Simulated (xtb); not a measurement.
# CH7GeSSi (SMILES [SiH3][C](S)[GeH3]): GFN2-xTB

Wanted: a geometry optimisation of CH7GeSSi. 

The calculation is run with xtb 6.7.1.

## 1. The system as given

CH7GeSSi: 11 atoms, total charge 0, spin state doublet. As SMILES, `[SiH3][C](S)[GeH3]`. All atoms were displaced at random from a relaxed shape. The run starts from this shape.

Bond lengths: Si1–C2 1.840 Å, C2–S3 1.825 Å, C2–Ge4 1.977 Å, Si1–H5 1.518 Å, Si1–H6 1.457 Å, Si1–H7 1.418 Å, S3–H8 1.333 Å, Ge4–H9 1.414 Å, Ge4–H10 1.372 Å, Ge4–H11 1.506 Å. Some angles: Si1–C2–S3 114.9°, Si1–C2–Ge4 126.8°, S3–C2–Ge4 116.3°, C2–Si1–H5 106.8°, C2–Si1–H6 113.6°, C2–Si1–H7 103.3°, C2–S3–H8 97.1°, C2–Ge4–H9 112.5°, C2–Ge4–H10 104.4°, C2–Ge4–H11 101.7°.

## 2. A geometry optimisation at GFN2-xTB

struc.xyz

```xyz
11
start
Si    -1.244670     1.339330    -0.267840
C     -0.337490    -0.239360    -0.000510
S     -1.308730    -1.556570     0.806400
Ge     1.621310    -0.502060    -0.049300
H     -2.540720     0.986710    -0.974560
H     -1.534370     2.062350     0.963870
H     -0.402850     2.053170    -1.157330
H     -0.323680    -2.449600     0.906980
H      2.220680    -0.336440     1.221040
H      2.058800     0.375670    -1.008550
H      1.724250    -1.952530    -0.440740
```

On the command line:

```sh
$ xtb struc.xyz --gfn 2 -u 1 --opt lax -P 1 > run.log 2> xtb.err
```

Standard output:

```text
* xtb version 6.7.1
[...]
          :  # basis functions                  41          :
[...]
          :  # electrons                        25          :
[...]
          :  Hamiltonian                  GFN2-xTB          :
[...]
          :  net charge                          0          :
          :  unpaired electrons                  1          :
[...]
   *** convergence criteria satisfied after 14 iterations ***
[...]
   *** GEOMETRY OPTIMIZATION CONVERGED AFTER 5 ITERATIONS ***
[...]
   *** convergence criteria satisfied after 3 iterations ***
[...]
         ::                     SUMMARY                     ::
         :::::::::::::::::::::::::::::::::::::::::::::::::::::
         :: total energy             -12.526449786225 Eh    ::
         :: gradient norm              0.001449377124 Eh/a0 ::
         :: HOMO-LUMO gap              2.941485478000 eV    ::
         ::.................................................::
         :: SCC energy               -12.618343345360 Eh    ::
         :: -> isotropic ES            0.011748425577 Eh    ::
         :: -> anisotropic ES          0.003969895223 Eh    ::
         :: -> anisotropic XC          0.003774697059 Eh    ::
         :: -> dispersion             -0.008479406775 Eh    ::
         :: repulsion energy           0.091893559135 Eh    ::
         :: add. restraining           0.000000000000 Eh    ::
         :: total charge               0.000000000000 e     ::
         :::::::::::::::::::::::::::::::::::::::::::::::::::::
[...]
        13        1.0000           -0.3186022              -8.6696 (HOMO)
        14                         -0.2105046              -5.7281 (LUMO)
[...]
     #   Z          covCN         q      C6AA      α(0)
     1  14 Si       3.755     0.442    98.374    18.982
     2   6 C        2.746    -0.151    31.870     9.244
     3  16 S        2.107    -0.171   148.281    20.495
     4  32 Ge       3.835     0.104   169.567    23.369
     5   1 H        0.918    -0.097     5.456     3.653
     6   1 H        0.917    -0.094     5.369     3.624
     7   1 H        0.918    -0.107     5.811     3.770
     8   1 H        0.922     0.158     1.341     1.811
     9   1 H        0.937    -0.027     3.565     2.952
    10   1 H        0.940    -0.023     3.478     2.916
    11   1 H        0.937    -0.034     3.729     3.019
[...]
     #   Z sym  total        # sym  WBO       # sym  WBO       # sym  WBO
 ---------------------------------------------------------------------------
     1  14 Si   3.691 --     2 C    0.979     5 H    0.893     7 H    0.888
                             6 H    0.887
     2   6 C    3.564 --     3 S    1.371     1 Si   0.979     4 Ge   0.977
     3  16 S    2.396 --     2 C    1.371     8 H    0.946
     4  32 Ge   3.604 --     2 C    0.977    10 H    0.861    11 H    0.854
                             9 H    0.849
     5   1 H    0.990 --     1 Si   0.893
     6   1 H    0.991 --     1 Si   0.887
     7   1 H    0.989 --     1 Si   0.888
     8   1 H    0.975 --     3 S    0.946
     9   1 H    0.998 --     4 Ge   0.849
    10   1 H    0.999 --     4 Ge   0.861
    11   1 H    0.998 --     4 Ge   0.854
[...]
molecular dipole:
                 x           y           z       tot (Debye)
 q only:        0.158      -0.013      -0.032
   full:        0.275      -0.093       0.033       0.742
molecular quadrupole (traceless):
[...]
          | TOTAL ENERGY              -12.526449786225 Eh   |
          | GRADIENT NORM               0.001449377124 Eh/α |
          | HOMO-LUMO GAP               2.941485478000 eV   |
           -------------------------------------------------
[...]
```

Standard error:

```text
normal termination of xtb
```

Run time: 0.13 s. Hardware: 1 thread of Intel Xeon at 2.70GHz, shared host.

The path in brief:

```
step  energy from the first frame kept (eV)
   0                                 0.0000
   1                                -0.3629
   2                                -0.4155
   3                                -0.4179
   4                                -0.4181
```

After the run. Bond lengths: Si1–C2 1.869 Å, C2–S3 1.732 Å, C2–Ge4 1.929 Å, Si1–H5 1.466 Å, Si1–H6 1.469 Å, Si1–H7 1.463 Å, S3–H8 1.345 Å, Ge4–H9 1.505 Å, Ge4–H10 1.492 Å, Ge4–H11 1.506 Å. Some angles: Si1–C2–S3 116.1°, Si1–C2–Ge4 125.7°, S3–C2–Ge4 117.1°, C2–Si1–H5 108.4°, C2–Si1–H6 111.2°, C2–Si1–H7 106.2°, C2–S3–H8 98.3°, C2–Ge4–H9 112.5°, C2–Ge4–H10 111.0°, C2–Ge4–H11 108.5°.

## 3. Results

Level: GFN2-xTB.

| quantity | value |
| --- | --- |
| total energy at the end | -12.52645 Eh |
| dipole moment | 0.74 D |
| HOMO energy (partly filled) | -8.67 eV |
| LUMO energy | -5.73 eV |
| dispersion energy | -22.26 kJ/mol |
| mean polarisability (D4 model) | 93.8 bohr³ |

**Reading.** At the final geometry: Bond lengths: Si1–C2 1.869 Å, C2–S3 1.732 Å, C2–Ge4 1.929 Å, Si1–H5 1.466 Å, Si1–H6 1.469 Å, Si1–H7 1.463 Å, S3–H8 1.345 Å, Ge4–H9 1.505 Å, Ge4–H10 1.492 Å, Ge4–H11 1.506 Å. Some angles: Si1–C2–S3 116.1°, Si1–C2–Ge4 125.7°, S3–C2–Ge4 117.1°, C2–Si1–H5 108.4°, C2–Si1–H6 111.2°, C2–Si1–H7 106.2°, C2–S3–H8 98.3°, C2–Ge4–H9 112.5°, C2–Ge4–H10 111.0°, C2–Ge4–H11 108.5°. The optimisation took 5 steps and changed the energy by -0.418 eV.
